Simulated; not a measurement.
**Yb2Ag: further runs on a relaxed guess**

This session takes a relaxed cell of Yb2Ag and sets out to see whether it has a gap, which orbitals make up the states near it and how charge is shared, tighten the relaxation, test it by its phonons and see how the gap depends on the functional.

Computed with an electronic-structure code (DFT PBE, scalar-relativistic, plane waves, PAW, unless a step names another level, unless a step's input says otherwise).

2 further runs of the same task are left out: 1 that didn't finish, 1 set aside as unsound or not needed.

## (1) The structure to begin with

Symmetry: Fm-3m, No. 225, cubic system. The conventional cell has a = 7.259 Å, b = 7.259 Å, c = 7.259 Å, α = 90.00°, β = 90.00°, γ = 90.00°. Around Yb (site symmetry -43m) lie 4 Ag at 3.14 Å. Around Ag (site symmetry m-3m) lie 8 Yb at 3.14 Å.

As a file:

```cif
data_structure
_symmetry_space_group_name_H-M 'Fm-3m'
_symmetry_Int_Tables_number 225
_cell_length_a 7.2593
_cell_length_b 7.2593
_cell_length_c 7.2593
_cell_angle_alpha 90.000
_cell_angle_beta 90.000
_cell_angle_gamma 90.000
_cell_volume 382.54
loop_
_atom_site_label
_atom_site_type_symbol
_atom_site_symmetry_multiplicity
_atom_site_Wyckoff_symbol
_atom_site_fract_x
_atom_site_fract_y
_atom_site_fract_z
_atom_site_occupancy
Yb1 Yb 8 c 0.25000 0.75000 0.75000 1
Ag1 Ag 4 a 0.00000 0.00000 0.00000 1
```

It is the end of an earlier relaxation with the same method, from a database cell with other species swapped in; it needn't be the stable form of this composition. At a tolerance of 0.05 Å it has space group Fm-3m (No. 225); it has 31.88 Å³/atom, an uncorrected energy of -0.12 eV/atom over the elements.

## (2) Bands, states and charges

The input, input.yaml:

```yaml
crystal:
  lattice:
    - [0.0, 3.6296415804, 3.6296415804]
    - [3.6296415804, 0.0, 3.6296415804]
    - [3.6296415804, 3.6296415804, 0.0]
  atoms:
    - { symbol: Yb, position: [0.25, 0.25, 0.25] }
    - { symbol: Yb, position: [0.75, 0.75, 0.75] }
    - { symbol: Ag, position: [0.0, 0.0, 0.0] }
basis:
  ecutwfc: 420
kpoints:
  mp_grid: { grid: [12, 12, 12] }
  band_path:
    path:
      - [[0.0, 0.0, 0.0], [0.5, 0.0, 0.5], [0.625, 0.25, 0.625]]
      - [[0.375, 0.375, 0.75], [0.0, 0.0, 0.0], [0.5, 0.5, 0.5], [0.5, 0.25, 0.75], [0.5, 0.0, 0.5]]
    npoints: 14
hamiltonian:
  xc: pbe
scf:
  occupations: { method: gaussian, width: 0.1 }
  n_extra_bands: 7
output:
  forces: true
  stress: true
  eigenvalues: true
  populations: true
  dos: { projected: true, de: 0.02, nscf_kmesh: { grid: [15, 15, 15] } }
  bader: true
  write_density: true
  write_potential: true
  elf: true
  volumetric_format: npy
```

Run with:

```bash
> dft run input.yaml --threads 1 --pin off --max-ram 2048MiB --backend cpu --events-out ev --progress --plain --runs-dir out
```

The log of the run:

```text
Warning: RAYON_NUM_THREADS=1 ignored (pool sized by the plan → 1); use --threads N
Yb: projections on atomic orbitals take those of the free atom [Kr 4d10] 4f14 5s2 5p6 5d0 6s2, of charge +0.00 (hamiltonian.pseudopotentials.projection_atoms); the dataset's partial waves leave at most 1.5e-4 of an orbital's norm unspanned inside its sphere
scf.n_extra_bands = 7 over 34 filled bands (N_el = 67.0): the run solves 41 bands
Engine: dft, aarch64-unknown-linux-gnu
Pseudopotentials: kind: paw
Pseudopotential: Yb, paw, valence charge 24, recommended cutoff 420 eV (normal), Yb.paw
Pseudopotential: Ag, paw, valence charge 19, recommended cutoff 420 eV (normal), Ag.paw
Functional definition: PBE
  parameter kappa = 0.804
  parameter beta = 0.06672455060314922
  exchange = pbe_x(kappa = kappa, mu = beta*pi^2/3)
  correlation = pbe_c(beta = beta)
Crystal: 3 atoms, lattice volume = 95.636 Å³
Basis set: ecut = 420 eV, 1893 PW (Γ), exchange–correlation on 72×72×72 points (8 copies of the dense FFT grid, shifted against one another)
Bands: 41, of which v1, the nominal top of the filled ones, is band 34 counted from 1 (33 counted from 0)
Symmetry: 48 space group operations
Space group: Fm-3m (ITA 225), of the structure as read, at distance tolerance 4.6e-5 Å
k-points: 72 of 1728
Non-local potential: Yb, projectors of the file, l = 0: 3, l = 1: 2, l = 2: 2, l = 3: 3
Non-local potential: Ag, projectors of the file, l = 0: 3, l = 1: 2, l = 2: 2, l = 3: 1
PAW form: soft (Blöchl's): semilocal exchange-correlation on the pseudo side does not see the compensation charge
PAW one-centre angular grid: Yb, 590 points (default); XC on 64 Gauss nodes
PAW one-centre angular grid: Ag, 590 points (default); XC on 64 Gauss nodes
Initial density: superposition of atomic densities (neutral atoms: chi_scale 0, normalization atom), corrected by the library's trained network
Initial wavefunctions: pseudopotential atomic-orbital guess
Functional: x = pbe(κ = 0.804, μ = 0.2195149727645171), c = pbe(β = 0.06672455060314922)
SCF iter   1: F=—  HF=-35181.033886 eV  |F-HF|=—  |Δ(HF+E_count)|=         —  Δρ=1.88e-2  dr2=3.15e-1  ethr=1.77e-3  ⟨swp⟩=6.2  Hψ=12879  notcnv=0
preconditioner: auto → LDOS  [metal: Δε(μ)=0.020 eV  Ē_g=9.032 eV  σ=0.100 eV  W_gap=0.11  n_scr=26 (ndim 8)  ℏωp=28.2 eV  f_vac=0.050  D(μ)=2.00/eV (n_scr^D=14)  β→1.0]
SCF iter   2: F=—  HF=-35182.935191 eV  |F-HF|=—  |Δ(HF+E_count)|=    1.90e0  Δρ=2.28e-1  dr2=4.29e1  ethr=4.70e-4  ⟨swp⟩=3.8  Hψ=7496  notcnv=0  defer=150  recentre
SCF iter   3: F=—  HF=-35181.021777 eV  |F-HF|=—  |Δ(HF+E_count)|=    1.91e0  Δρ=1.81e-2  dr2=2.81e-1  ethr=4.70e-4  ⟨swp⟩=3.1  Hψ=7446  notcnv=0  defer=55
SCF iter   4: F=—  HF=-35180.997269 eV  |F-HF|=—  |Δ(HF+E_count)|=   2.45e-2  Δρ=1.15e-2  dr2=1.24e-1  ethr=4.19e-4  ⟨swp⟩=1.4  Hψ=3736  notcnv=0  defer=64
SCF iter   5: F=—  HF=-35180.988811 eV  |F-HF|=—  |Δ(HF+E_count)|=   8.46e-3  Δρ=8.72e-3  dr2=7.28e-2  ethr=1.85e-4  ⟨swp⟩=1.3  Hψ=2853  notcnv=0  defer=64
SCF iter   6: F=—  HF=-35180.980350 eV  |F-HF|=—  |Δ(HF+E_count)|=   8.46e-3  Δρ=1.88e-3  dr2=4.28e-3  ethr=1.09e-4  ⟨swp⟩=1.3  Hψ=2857  notcnv=0  defer=64
SCF iter   7: F=—  HF=-35180.980818 eV  |F-HF|=—  |Δ(HF+E_count)|=   4.68e-4  Δρ=2.80e-3  dr2=7.14e-3  ethr=6.39e-6  ⟨swp⟩=2.1  Hψ=4827  notcnv=0  defer=64
SCF iter   8: F=—  HF=-35180.980400 eV  |F-HF|=—  |Δ(HF+E_count)|=   4.18e-4  Δρ=2.00e-3  dr2=3.24e-3  ethr=6.39e-6  ⟨swp⟩=1.0  Hψ=2803  notcnv=0  defer=64
SCF iter   9: F=—  HF=-35180.980069 eV  |F-HF|=—  |Δ(HF+E_count)|=   3.31e-4  Δρ=4.89e-4  dr2=1.90e-4  ethr=4.83e-6  ⟨swp⟩=1.1  Hψ=2809  notcnv=0  defer=64
SCF iter  10: F=—  HF=-35180.980063 eV  |F-HF|=—  |Δ(HF+E_count)|=   6.46e-6  Δρ=2.64e-5  dr2=8.00e-7  ethr=2.83e-7  ⟨swp⟩=2.1  Hψ=4527  notcnv=0  defer=64
SCF iter  11: F=—  HF=-35180.980065 eV  |F-HF|=—  |Δ(HF+E_count)|=   1.97e-6  Δρ=4.35e-5  dr2=1.70e-6  ethr=1.19e-9  ⟨swp⟩=2.3  Hψ=5192  notcnv=0  defer=64
SCF iter  12: F=—  HF=-35180.980065 eV  |F-HF|=—  |Δ(HF+E_count)|=   1.26e-7  Δρ=1.86e-5  dr2=2.92e-7  ethr=1.19e-9  ⟨swp⟩=1.0  Hψ=2826  notcnv=0  defer=64
SCF iter  13: F=-35180.980064 eV  HF=-35180.980065 eV  |F-HF|=4.54e-8  |Δ(HF+E_count)|=   1.83e-8  Δρ=5.67e-6  dr2=2.87e-8  ethr=1.49e-10  ⟨swp⟩=15.9  Hψ=24093  notcnv=0
SCF 1 converged in 13 iterations: F = -35180.980064 eV  dr2 = 2.87e-8
NSCF: frozen V_eff on 86 k-points
NSCF: frozen V_eff on 120 k-points
SCF converged after 13 iterations
Free energy (F): -35180.980064 eV
Harris-Foulkes:  -35180.980065 eV  (|F-HF|=4.54e-8)
Internal energy: -35180.967346 eV  (E = F + TS)
E sigma→0 (E₀):  -35180.973705 eV
Entropy (-TS):   -0.012718 eV (-4.239 meV/atom)
Fermi energy:    10.990555 eV
--- Per-component energies (eV) ---
  E_band       = -354.213753
  E_kinetic    = 1233.200816
  E_local      = -15850.325632  (includes V_loc(G=0)·N_el)
  E_nonlocal   = 1183.944981
  E_hartree    = 6950.477445
  E_xc         = -510.592423
  E_vxc        = -640.365306  (∫ρ·V_xc dr)
  E_paw        = -18611.756646  (= ΣΔE_a)
  E_vpaw       = -181.611181  (= ΣTr[D̂ρ^β])
  E_aug_tail   = 0.000308  (compensation charges beyond the density's cutoff)
  E_ewald      = -9575.916195
  E_smearing   = -0.012718  (= −TS)
  E_closure    = -0.000000  (closes the sum)
  Σ components = -35180.980064   (vs F -35180.980064, Δ=0.00e0)
--- Forces (eV/Å), atoms counted from 1 ---
  atom   1  Yb     0.00000000     0.00000000    -0.00000000
  atom   2  Yb    -0.00000000    -0.00000000     0.00000000
  atom   3  Ag     0.00000000    -0.00000000     0.00000000
  max |Σ_I F_I| component: 6.94e-18 eV/Å
--- Stress (GPa, compression-positive) ---
        0.034208       0.000000      -0.000000
       -0.000000       0.034208       0.000000
       -0.000000      -0.000000       0.034208
  P = ⅓ Tr σ = 0.0342 GPa (0.342 kbar)
--- Band table (eV; the first three rows and the last of 72) ---
  k-point 0: bands = ["-81.7409", "-45.1872", "-45.1872", "-45.1872", "-40.6812", "-40.6590", "-13.1630", "-13.1630", "-13.1630", "-12.9865", "-12.9865", "-12.9865", "5.3213", "5.9217", "5.9217", "5.9217", "5.9250", "5.9250", "10.5482", "10.5949", "10.5949", "10.5949", "10.6132", "10.6132", "10.6132", "10.6206", "10.6206", "10.6206", "10.6689", "10.6771", "10.6771", "10.6771", "10.9046", "10.9046", "10.9046", "12.2864", "12.2864", "15.0297", "16.6841", "16.6841", "16.6841"]
  k-point 1: bands = ["-81.7409", "-45.1872", "-45.1872", "-45.1872", "-40.6808", "-40.6594", "-13.1603", "-13.1601", "-13.1601", "-12.9904", "-12.9896", "-12.9896", "5.3972", "5.9138", "5.9204", "5.9204", "5.9279", "5.9279", "10.5062", "10.5934", "10.5934", "10.5988", "10.6133", "10.6136", "10.6136", "10.6216", "10.6216", "10.6216", "10.6652", "10.6652", "10.6692", "10.6762", "10.8341", "10.9623", "10.9623", "12.3066", "12.3066", "15.2451", "16.2708", "16.4458", "16.4458"]
  k-point 2: bands = ["-81.7409", "-45.1872", "-45.1872", "-45.1872", "-40.6796", "-40.6604", "-13.1526", "-13.1517", "-13.1517", "-13.0017", "-12.9989", "-12.9989", "5.6081", "5.9064", "5.9168", "5.9168", "5.9360", "5.9360", "10.3267", "10.5886", "10.5886", "10.6042", "10.6117", "10.6151", "10.6151", "10.6246", "10.6254", "10.6254", "10.6486", "10.6486", "10.6699", "10.6735", "10.7189", "11.1081", "11.1081", "12.3729", "12.3729", "15.3481", "15.6203", "15.9209", "15.9209"]
  k-point 71: bands = ["-81.7409", "-45.1873", "-45.1873", "-45.1872", "-40.6699", "-40.6699", "-13.2045", "-13.1997", "-13.0786", "-13.0786", "-12.9593", "-12.9567", "5.7808", "5.7808", "5.9086", "5.9284", "6.0117", "8.1247", "9.5303", "9.5303", "10.5189", "10.5899", "10.5911", "10.6117", "10.6117", "10.6258", "10.6515", "10.6515", "10.6609", "10.6703", "10.6865", "10.6865", "10.6920", "10.6965", "10.8980", "12.5919", "13.0163", "13.0163", "14.0041", "14.7782", "14.7782"]
--- Löwdin populations: 3 sites ---
  site symbol       q [e]
     0     Yb     24.1329
     1     Yb     24.1329
     2     Ag     18.5465
  spilling = 0.002803 (of n_electrons = 67.000000)
--- Bader charges: 3 sites ---
  site symbol  charge [e]  shift [e]
     0     Yb      0.9542     0.0000
     1     Yb      0.9542     0.0000
     2     Ag     -1.9084     0.0000
  estimated error of the sums over rays = 2.2e-4 e
```

Run time: 63 s. Hardware: 1 thread of Arm Neoverse V1, shared host; peak memory 0.57 GiB.

Site by site:

```
atom  Löwdin electrons  Bader charge (e)  Bader volume (Å³)
 Yb1             24.13             +0.95               26.1
 Yb2             24.13             +0.95               26.1
 Ag3             18.55             -1.91               43.4
```

The Löwdin counts miss 0.19 of the 67 electrons, which the atomic orbitals do not span, so they are no charges.

From bands.tsv, the levels nearest the Fermi level at the path's corners, in eV from the Fermi level:

```tsv
point	band 30	band 31	band 32	band 33	band 34	band 35	band 36	band 37
Γ	-0.31	-0.31	-0.31	-0.09	-0.09	-0.09	1.30	1.30
X	-0.30	-0.30	-0.30	-0.29	0.07	0.99	1.22	1.22
U	-0.31	-0.31	-0.31	-0.30	-0.29	0.47	1.09	1.84
K	-0.31	-0.31	-0.31	-0.30	-0.29	0.47	1.09	1.84
Γ	-0.31	-0.31	-0.31	-0.09	-0.09	-0.09	1.30	1.30
L	-0.35	-0.34	-0.34	-0.32	0.74	0.74	2.07	2.07
W	-0.32	-0.30	-0.30	-0.30	-0.29	-0.09	1.60	2.03
X	-0.30	-0.30	-0.30	-0.29	0.07	0.99	1.22	1.22
```

States per cell in windows of 1 eV, from dos.tsv and pdos.tsv (zero at the Fermi level):

```
from  to  total  Yb 5d  Yb 4f  Ag 4d
  -5  -4   2.29   0.16   0.01   1.72
  -4  -3   1.15   0.43   0.00   0.03
  -3  -2   0.46   0.23   0.00   0.00
  -2  -1   1.66   0.98   0.05   0.03
  -1   0  28.97   0.92  27.57   0.05
   0   1   3.14   2.32   0.27   0.04
   1   2   3.55   2.98   0.03   0.08
   2   3   2.71   2.19   0.01   0.04
```

The solved bands begin to run out at 3.1 eV, so nothing above is shown.

Below -5 eV lie 32 or so more states.

The maps below are laid out on this run's own conventional cell (a, b, c = 7.259, 7.259, 7.259 Å).

Density in a lattice plane of the grid's cell (edges 7.26 and 7.26 Å, at 0.250 of the third edge), which holds Yb.

Values in e/Å³, 12 rows by 12 columns:
```
 0.08  0.08  0.13  0.21  0.13  0.08  0.08  0.08  0.13  0.20  0.13  0.08
 0.07  0.13  1.36  6.36  1.36  0.13  0.07  0.13  1.36  6.36  1.36  0.13
 0.07  0.20  6.36 37.22  6.36  0.21  0.07  0.21  6.36 37.22  6.36  0.20
 0.07  0.13  1.36  6.36  1.36  0.13  0.07  0.13  1.36  6.36  1.36  0.13
 0.08  0.08  0.13  0.20  0.13  0.08  0.08  0.08  0.13  0.21  0.13  0.08
 0.08  0.08  0.07  0.07  0.07  0.08  0.08  0.08  0.07  0.07  0.07  0.08
 0.08  0.08  0.13  0.20  0.13  0.08  0.08  0.08  0.13  0.21  0.13  0.08
 0.07  0.13  1.36  6.36  1.36  0.13  0.07  0.13  1.36  6.36  1.36  0.13
 0.07  0.21  6.36 37.22  6.36  0.20  0.07  0.20  6.36 37.22  6.36  0.21
 0.07  0.13  1.36  6.36  1.36  0.13  0.07  0.13  1.36  6.36  1.36  0.13
 0.08  0.08  0.13  0.21  0.13  0.08  0.08  0.08  0.13  0.20  0.13  0.08
 0.08  0.08  0.07  0.07  0.07  0.08  0.08  0.08  0.07  0.07  0.07  0.08
```
Columns run along the first of these edges and rows up along the second, over one cell in 12 and 12 even steps from the bottom left corner. Atoms in the plane (fractional): Yb at (0.25, 0.25), Yb at (0.75, 0.75), Yb at (0.25, 0.75), Yb at (0.75, 0.25).

ELF in the same plane.

Ten even steps from '0' (0.07) to '9' (0.80):
```
443100000134443100000134
431001210013431001210013
210157875101210157875101
100489998400100489998400
000599799500000599799500
100489998400100489998400
210157875101210157875101
431001210013431001210013
443100000134443100000134
444321012344444321012344
443100000134443100000134
431001210013431001210013
210157875101210157875101
100489998400100489998400
000599799500000599799500
100489998400100489998400
210157875101210157875101
431001210013431001210013
443100000134443100000134
444321012344444321012344
```
Columns run along the first of these edges and rows up along the second, over one cell in 24 and 20 even steps from the bottom left corner. Atoms in the plane (fractional): Yb at (0.25, 0.25), Yb at (0.75, 0.75), Yb at (0.25, 0.75), Yb at (0.75, 0.25).

Both are smooth fields of the valence electrons: close to the nuclei they are not physical.

## (3) Variant: mp_grid.grid [4, 4, 4], chi_scale 0.3

The input, input.yaml:

```yaml
crystal:
  lattice:
    - [0.0, 3.6296415804, 3.6296415804]
    - [3.6296415804, 0.0, 3.6296415804]
    - [3.6296415804, 3.6296415804, 0.0]
  atoms:
    - { symbol: Yb, position: [0.25, 0.25, 0.25] }
    - { symbol: Yb, position: [0.75, 0.75, 0.75] }
    - { symbol: Ag, position: [0.0, 0.0, 0.0] }
basis:
  ecutwfc: 420
kpoints:
  mp_grid: { grid: [4, 4, 4] }
hamiltonian:
  xc: pbe
scf:
  occupations: { method: gaussian, width: 0.1 }
  initial_density: { chi_scale: 0.3 }
output:
  forces: true
  eigenvalues: true
  stress: true
```

Run with:

```bash
> dft run input.yaml --threads 1 --pin off --max-ram 2048MiB --backend cpu --events-out ev --progress --plain --runs-dir out
```

The log of the run (excerpt; [...] marks lines left out):

```text
Warning: RAYON_NUM_THREADS=1 ignored (pool sized by the plan → 1); use --threads N
[...]
Pseudopotentials: kind: paw
Pseudopotential: Yb, paw, valence charge 24, recommended cutoff 420 eV (normal), Yb.paw
Pseudopotential: Ag, paw, valence charge 19, recommended cutoff 420 eV (normal), Ag.paw
Functional definition: PBE
[...]
Crystal: 3 atoms, lattice volume = 95.636 Å³
[...]
Fermi energy:    10.829285 eV
[...]
--- Forces (eV/Å), atoms counted from 1 ---
  atom   1  Yb    -0.00000000     0.00000000    -0.00000000
  atom   2  Yb     0.00000000     0.00000000    -0.00000000
  atom   3  Ag    -0.00000000     0.00000000    -0.00000000
[...]
--- Stress (GPa, compression-positive) ---
        0.338692       0.000000      -0.000000
        0.000000       0.338692       0.000000
        0.000000       0.000000       0.338692
  P = ⅓ Tr σ = 0.3387 GPa (3.387 kbar)
--- Band table (eV; the first three rows and the last of 8) ---
[...]
```

Run time: 3.6 s. Hardware: 1 thread of Arm Neoverse V1, shared host; peak memory 0.33 GiB.

| run | ending | energy change | pressure (GPa) | gap (eV) | force (eV/Å) | cycles | time |
| --- | --- | --- | --- | --- | --- | --- | --- |
| step 2 | converged | 0 | 0.0 | 0.00 | 0.00 | 13 | 63 s |
| variant | converged | -7.7 meV/atom | 0.3 | 0.00 | 0.00 | 14 | 3.6 s |

Changing the k-point mesh and start moves the energy by -7.7 meV/atom, and the pressure goes from 0.0 to 0.3 GPa. The energy is not variational in the mesh, so the sign tells nothing. Of the settings changed, the mesh is the one that moves energies this far. These settings are too coarse to quote as the system's properties.

(Part 1 of 2 ends here.)
